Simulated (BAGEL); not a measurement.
# C3H12AlN (SMILES C[N+](C)(C)[AlH3-]): a chain of runs

Aim: a single-point energy (HF/def2-SVP), then the energy (NEVPT2(2,2)/def2-SVP) of C3H12AlN. 

The results are computed with BAGEL 1.2.2.

## (1) Starting point

C3H12AlN has 17 atoms, charge 0, and is taken as a singlet. SMILES: `C[N+](C)(C)[AlH3-]`. The C3–H10 distance was set to 1.744 Å, away from the relaxed value. At this shape a bond of the SMILES string is far longer than usual.

Bond lengths: C1–N2 1.467 Å, N2–C3 1.467 Å, N2–C4 1.467 Å, N2–Al5 2.053 Å, C1–H6 1.090 Å, C1–H7 1.096 Å, C1–H8 1.090 Å, C3–H9 1.090 Å, C3–H11 1.096 Å, C4–H12 1.090 Å, C4–H13 1.096 Å, C4–H14 1.090 Å, Al5–H15 1.606 Å, Al5–H16 1.606 Å, Al5–H17 1.606 Å. Some angles: C1–N2–C3 110.1°, C1–N2–C4 110.1°, C1–N2–Al5 108.8°, C3–N2–C4 110.1°, C3–N2–Al5 108.8°, C4–N2–Al5 108.8°, N2–C1–H6 109.2°, N2–C1–H7 110.6°, N2–C1–H8 109.2°, N2–C3–H9 109.2°. A long bond or contact: C3–H10 1.744 Å.

## (2) A single-point energy at HF/def2-SVP (density fitting with svp-jkfit) (run 1)

hf.json

```json
{ "bagel" : [

{
  "title" : "molecule",
  "basis" : "svp",
  "df_basis" : "svp-jkfit",
  "angstrom" : "true",
  "geometry" : [
    { "atom" : "C", "xyz" : [   -0.327108,   -0.314718,   -1.396111 ] },
    { "atom" : "N", "xyz" : [    0.174462,   -0.689108,   -0.069221 ] },
    { "atom" : "C", "xyz" : [    1.457352,   -0.026648,    0.191049 ] },
    { "atom" : "C", "xyz" : [    0.331292,   -2.145138,    0.018969 ] },
    { "atom" : "Al", "xyz" : [   -1.183188,   -0.082478,    1.346639 ] },
    { "atom" : "H", "xyz" : [   -0.461368,    0.766272,   -1.437341 ] },
    { "atom" : "H", "xyz" : [    0.376362,   -0.625888,   -2.177001 ] },
    { "atom" : "H", "xyz" : [   -1.291738,   -0.793978,   -1.563701 ] },
    { "atom" : "H", "xyz" : [    1.804152,   -0.295118,    1.189009 ] },
    { "atom" : "H", "xyz" : [    1.236220,    1.701960,    0.121050 ] },
    { "atom" : "H", "xyz" : [    2.206012,   -0.329758,   -0.549991 ] },
    { "atom" : "H", "xyz" : [    0.679602,   -2.408948,    1.017649 ] },
    { "atom" : "H", "xyz" : [    1.052182,   -2.501858,   -0.725721 ] },
    { "atom" : "H", "xyz" : [   -0.634148,   -2.621428,   -0.152281 ] },
    { "atom" : "H", "xyz" : [   -1.187998,    1.497972,    1.062279 ] },
    { "atom" : "H", "xyz" : [   -2.469138,   -0.917008,    0.868479 ] },
    { "atom" : "H", "xyz" : [   -0.436198,   -0.585458,    2.676199 ] }
  ]
},
{ "title" : "hf" },
{ "title" : "print", "file" : "orbitals.molden", "orbitals" : "true" }

]}
```

On the command line:

```sh
BAGEL_NUM_THREADS=1 BAGEL hf.json > hf.out
```

What it wrote:

```text
* using 1 threads per process

  ===============================================================
  ===============================================================

  *** Geometry ***

  { "atom" : "C", "xyz" : [     -0.618145,     -0.594731,     -2.638267 ] },
  { "atom" : "N", "xyz" : [      0.329685,     -1.302225,     -0.130809 ] },
  { "atom" : "C", "xyz" : [      2.753996,     -0.050357,      0.361030 ] },
  { "atom" : "C", "xyz" : [      0.626051,     -4.053723,      0.035846 ] },
  { "atom" : "Al", "xyz" : [     -2.235901,     -0.155861,      2.544779 ] },
  { "atom" : "H", "xyz" : [     -0.871859,      1.448044,     -2.716181 ] },
  { "atom" : "H", "xyz" : [      0.711221,     -1.182757,     -4.113936 ] },
  { "atom" : "H", "xyz" : [     -2.441031,     -1.500401,     -2.954967 ] },
  { "atom" : "H", "xyz" : [      3.409353,     -0.557692,      2.246901 ] },
  { "atom" : "H", "xyz" : [      2.336117,      3.216238,      0.228751 ] },
  { "atom" : "H", "xyz" : [      4.168759,     -0.623152,     -1.039332 ] },
  { "atom" : "H", "xyz" : [      1.284262,     -4.552252,      1.923078 ] },
  { "atom" : "H", "xyz" : [      1.988336,     -4.727826,     -1.371414 ] },
  { "atom" : "H", "xyz" : [     -1.198366,     -4.953781,     -0.287769 ] },
  { "atom" : "H", "xyz" : [     -2.244991,      2.830757,      2.007416 ] },
  { "atom" : "H", "xyz" : [     -4.665995,     -1.732894,      1.641187 ] },
  { "atom" : "H", "xyz" : [     -0.824295,     -1.106355,      5.057283 ] },

  Number of auxiliary basis functions:      646

  Since a DF basis is specified, we compute 2- and 3-index integrals:
    o Being stored without compression. Storage requirement is 0.093 GB

  Number of basis functions:      134
  Number of electrons      :       50

    * METHOD: MOLECULE                             0.62

  *** RHF ***

  === Nuclear Repulsion ===
   251.3492804282

      * DIIS with orbital gradients will be used.

  === RHF iteration (svp) ===
      0       -416.48462060          0.00962114           0.19
      1       -416.61824580          0.00426123           0.19
      2       -416.63665787          0.00143507           0.19
      3       -416.63956439          0.00029095           0.19
      4       -416.63967773          0.00006837           0.19
      5       -416.63968893          0.00002044           0.19
      6       -416.63969017          0.00000805           0.19
      7       -416.63969034          0.00000208           0.19
      8       -416.63969035          0.00000065           0.19
      9       -416.63969035          0.00000022           0.19
     10       -416.63969035          0.00000009           0.19
     11       -416.63969035          0.00000003           0.19
     12       -416.63969035          0.00000001           0.20
    * SCF iteration converged.

    * Permanent dipole moment:
           (   -1.431667,     0.856895,     1.524206) a.u.

    * METHOD: HF                                   2.92

    * METHOD: PRINT                                0.05

  ===============================================================
```

Wall time 3.9 s (1 thread of Arm Neoverse V1, shared host); peak memory 0.27 GiB.

## (3) The energy at NEVPT2(2,2)/def2-SVP (density fitting with svp-jkfit) (run 2)

nevpt2.json

```json
{ "bagel": [

{
  "title": "molecule",
  "basis": "svp",
  "df_basis": "svp-jkfit",
  "angstrom": true,
  "geometry": [
    { "atom": "C", "xyz": [   -0.327108,   -0.314718,   -1.396111 ] },
    { "atom": "N", "xyz": [    0.174462,   -0.689108,   -0.069221 ] },
    { "atom": "C", "xyz": [    1.457352,   -0.026648,    0.191049 ] },
    { "atom": "C", "xyz": [    0.331292,   -2.145138,    0.018969 ] },
    { "atom": "Al", "xyz": [   -1.183188,   -0.082478,    1.346639 ] },
    { "atom": "H", "xyz": [   -0.461368,    0.766272,   -1.437341 ] },
    { "atom": "H", "xyz": [    0.376362,   -0.625888,   -2.177001 ] },
    { "atom": "H", "xyz": [   -1.291738,   -0.793978,   -1.563701 ] },
    { "atom": "H", "xyz": [    1.804152,   -0.295118,    1.189009 ] },
    { "atom": "H", "xyz": [    1.236220,    1.701960,    0.121050 ] },
    { "atom": "H", "xyz": [    2.206012,   -0.329758,   -0.549991 ] },
    { "atom": "H", "xyz": [    0.679602,   -2.408948,    1.017649 ] },
    { "atom": "H", "xyz": [    1.052182,   -2.501858,   -0.725721 ] },
    { "atom": "H", "xyz": [   -0.634148,   -2.621428,   -0.152281 ] },
    { "atom": "H", "xyz": [   -1.187998,    1.497972,    1.062279 ] },
    { "atom": "H", "xyz": [   -2.469138,   -0.917008,    0.868479 ] },
    { "atom": "H", "xyz": [   -0.436198,   -0.585458,    2.676199 ] }
  ]
},
{
  "title": "hf",
  "charge": 0
},
{
  "title": "casscf",
  "nstate": 1,
  "nact": 2,
  "nclosed": 24,
  "charge": 0,
  "nspin": 0,
  "active": [23, 26],
  "maxiter": 200,
  "natocc": true
},
{
  "title": "nevpt2",
  "nstate": 1,
  "nact": 2,
  "nclosed": 24,
  "charge": 0,
  "nspin": 0,
  "active": [23, 26],
  "maxiter": 200,
  "natocc": true,
  "ncore": 9
},
{
  "title": "print",
  "file": "orbitals.molden",
  "orbitals": true
}

]}
```

On the command line:

```sh
BAGEL_NUM_THREADS=1 BAGEL nevpt2.json > nevpt2.out
```

What it wrote:

```text
* using 1 threads per process

  ===============================================================
  ===============================================================

  *** Geometry ***

  { "atom" : "C", "xyz" : [     -0.618145,     -0.594731,     -2.638267 ] },
  { "atom" : "N", "xyz" : [      0.329685,     -1.302225,     -0.130809 ] },
  { "atom" : "C", "xyz" : [      2.753996,     -0.050357,      0.361030 ] },
  { "atom" : "C", "xyz" : [      0.626051,     -4.053723,      0.035846 ] },
  { "atom" : "Al", "xyz" : [     -2.235901,     -0.155861,      2.544779 ] },
  { "atom" : "H", "xyz" : [     -0.871859,      1.448044,     -2.716181 ] },
  { "atom" : "H", "xyz" : [      0.711221,     -1.182757,     -4.113936 ] },
  { "atom" : "H", "xyz" : [     -2.441031,     -1.500401,     -2.954967 ] },
  { "atom" : "H", "xyz" : [      3.409353,     -0.557692,      2.246901 ] },
  { "atom" : "H", "xyz" : [      2.336117,      3.216238,      0.228751 ] },
  { "atom" : "H", "xyz" : [      4.168759,     -0.623152,     -1.039332 ] },
  { "atom" : "H", "xyz" : [      1.284262,     -4.552252,      1.923078 ] },
  { "atom" : "H", "xyz" : [      1.988336,     -4.727826,     -1.371414 ] },
  { "atom" : "H", "xyz" : [     -1.198366,     -4.953781,     -0.287769 ] },
  { "atom" : "H", "xyz" : [     -2.244991,      2.830757,      2.007416 ] },
  { "atom" : "H", "xyz" : [     -4.665995,     -1.732894,      1.641187 ] },
  { "atom" : "H", "xyz" : [     -0.824295,     -1.106355,      5.057283 ] },

  Number of auxiliary basis functions:      646

  Since a DF basis is specified, we compute 2- and 3-index integrals:
    o Being stored without compression. Storage requirement is 0.093 GB

  Number of basis functions:      134
  Number of electrons      :       50

    * METHOD: MOLECULE                             0.62

  *** RHF ***

  === Nuclear Repulsion ===
   251.3492804282

      * DIIS with orbital gradients will be used.

  === RHF iteration (svp) ===
      0       -416.48462060          0.00962114           0.19
      1       -416.61824580          0.00426123           0.19
      2       -416.63665787          0.00143507           0.19
      3       -416.63956439          0.00029095           0.19
      4       -416.63967773          0.00006837           0.19
      5       -416.63968893          0.00002044           0.19
      6       -416.63969017          0.00000805           0.19
      7       -416.63969034          0.00000208           0.19
      8       -416.63969035          0.00000065           0.19
      9       -416.63969035          0.00000022           0.19
     10       -416.63969035          0.00000009           0.20
     11       -416.63969035          0.00000003           0.20
     12       -416.63969035          0.00000001           0.20
    * SCF iteration converged.

    * Permanent dipole moment:
           (   -1.431667,     0.856895,     1.524206) a.u.

    * METHOD: HF                                   2.96

  ---------------------------
      CASSCF calculation
  ---------------------------

    ==== Active orbitals : =====
         Orbital 23
         Orbital 26
    ============================

    * nstate   :      1
    * nclosed  :     24
    * nact     :      2
    * nvirt    :    108
  === CASSCF iteration (svp) ===

    * Using the second-order algorithm

      0  0      -416.64521531     6.59e-04      0.05

      1  0      -416.67620752     1.49e-03      0.95

      2  0      -416.68008514     3.35e-04      1.12

      3  0      -416.68020480     6.84e-05      1.11

      4  0      -416.68020810     1.53e-05      1.05

      5  0      -416.68020823     3.73e-06      1.14

      6  0      -416.68020823     9.43e-07      1.11

      7  0      -416.68020823     2.40e-07      1.10

      8  0      -416.68020823     6.14e-08      0.99

      9  0      -416.68020823     1.57e-08      0.96

     10  0      -416.68020823     4.00e-09      0.84

    * Second-order optimization converged. *

     guess   0:   closed 1.                   open ..

  === FCI iteration ===

      0  0      -416.63774125     8.55e-02      0.00
      1  0      -416.68020799     1.80e-04      0.00
      2  0 *    -416.68020823     5.24e-16      0.00

     * ci vector, state   0, <S^2> = 0.0000
       2.     0.9705320814
       .2    -0.2409719465

    * METHOD: CASSCF                              10.88

    * freezing 9 orbitals

  === DF-NEVPT2 calculation ===

    * 3-index integral transformation done
    * assembly done

      NEVPT2 correlation energy:   -0.6748859481      0.77

          (+0)     -0.6226967303
          (+0)'    -0.0141305460
          (+1)     -0.0077393373
          (+1)'    -0.0000000000
          (+2)     -0.0002598489
          (-1)     -0.0256210062
          (-1)'     0.0000000000
          (-2)     -0.0044384795

      NEVPT2 total energy:       -417.3550941821

    * METHOD: NEVPT2                               1.16

    * METHOD: PRINT                                0.05

  ===============================================================
```

Wall time 16 s (1 thread of Arm Neoverse V1, shared host); peak memory 0.27 GiB.

## (4) What came out

| quantity | value |
| --- | --- |
| run 1, HF/def2-SVP: total energy | -416.63969 Eh |
| run 1, HF/def2-SVP: dipole moment | 5.74 D |
| run 1, HF/def2-SVP: HOMO energy | -10.28 eV |
| run 1, HF/def2-SVP: LUMO energy | 2.52 eV |
| run 1, HF/def2-SVP: HOMO–LUMO gap | 12.81 eV |
| run 2, NEVPT2(2,2)/def2-SVP: total energy | -417.35509 Eh |
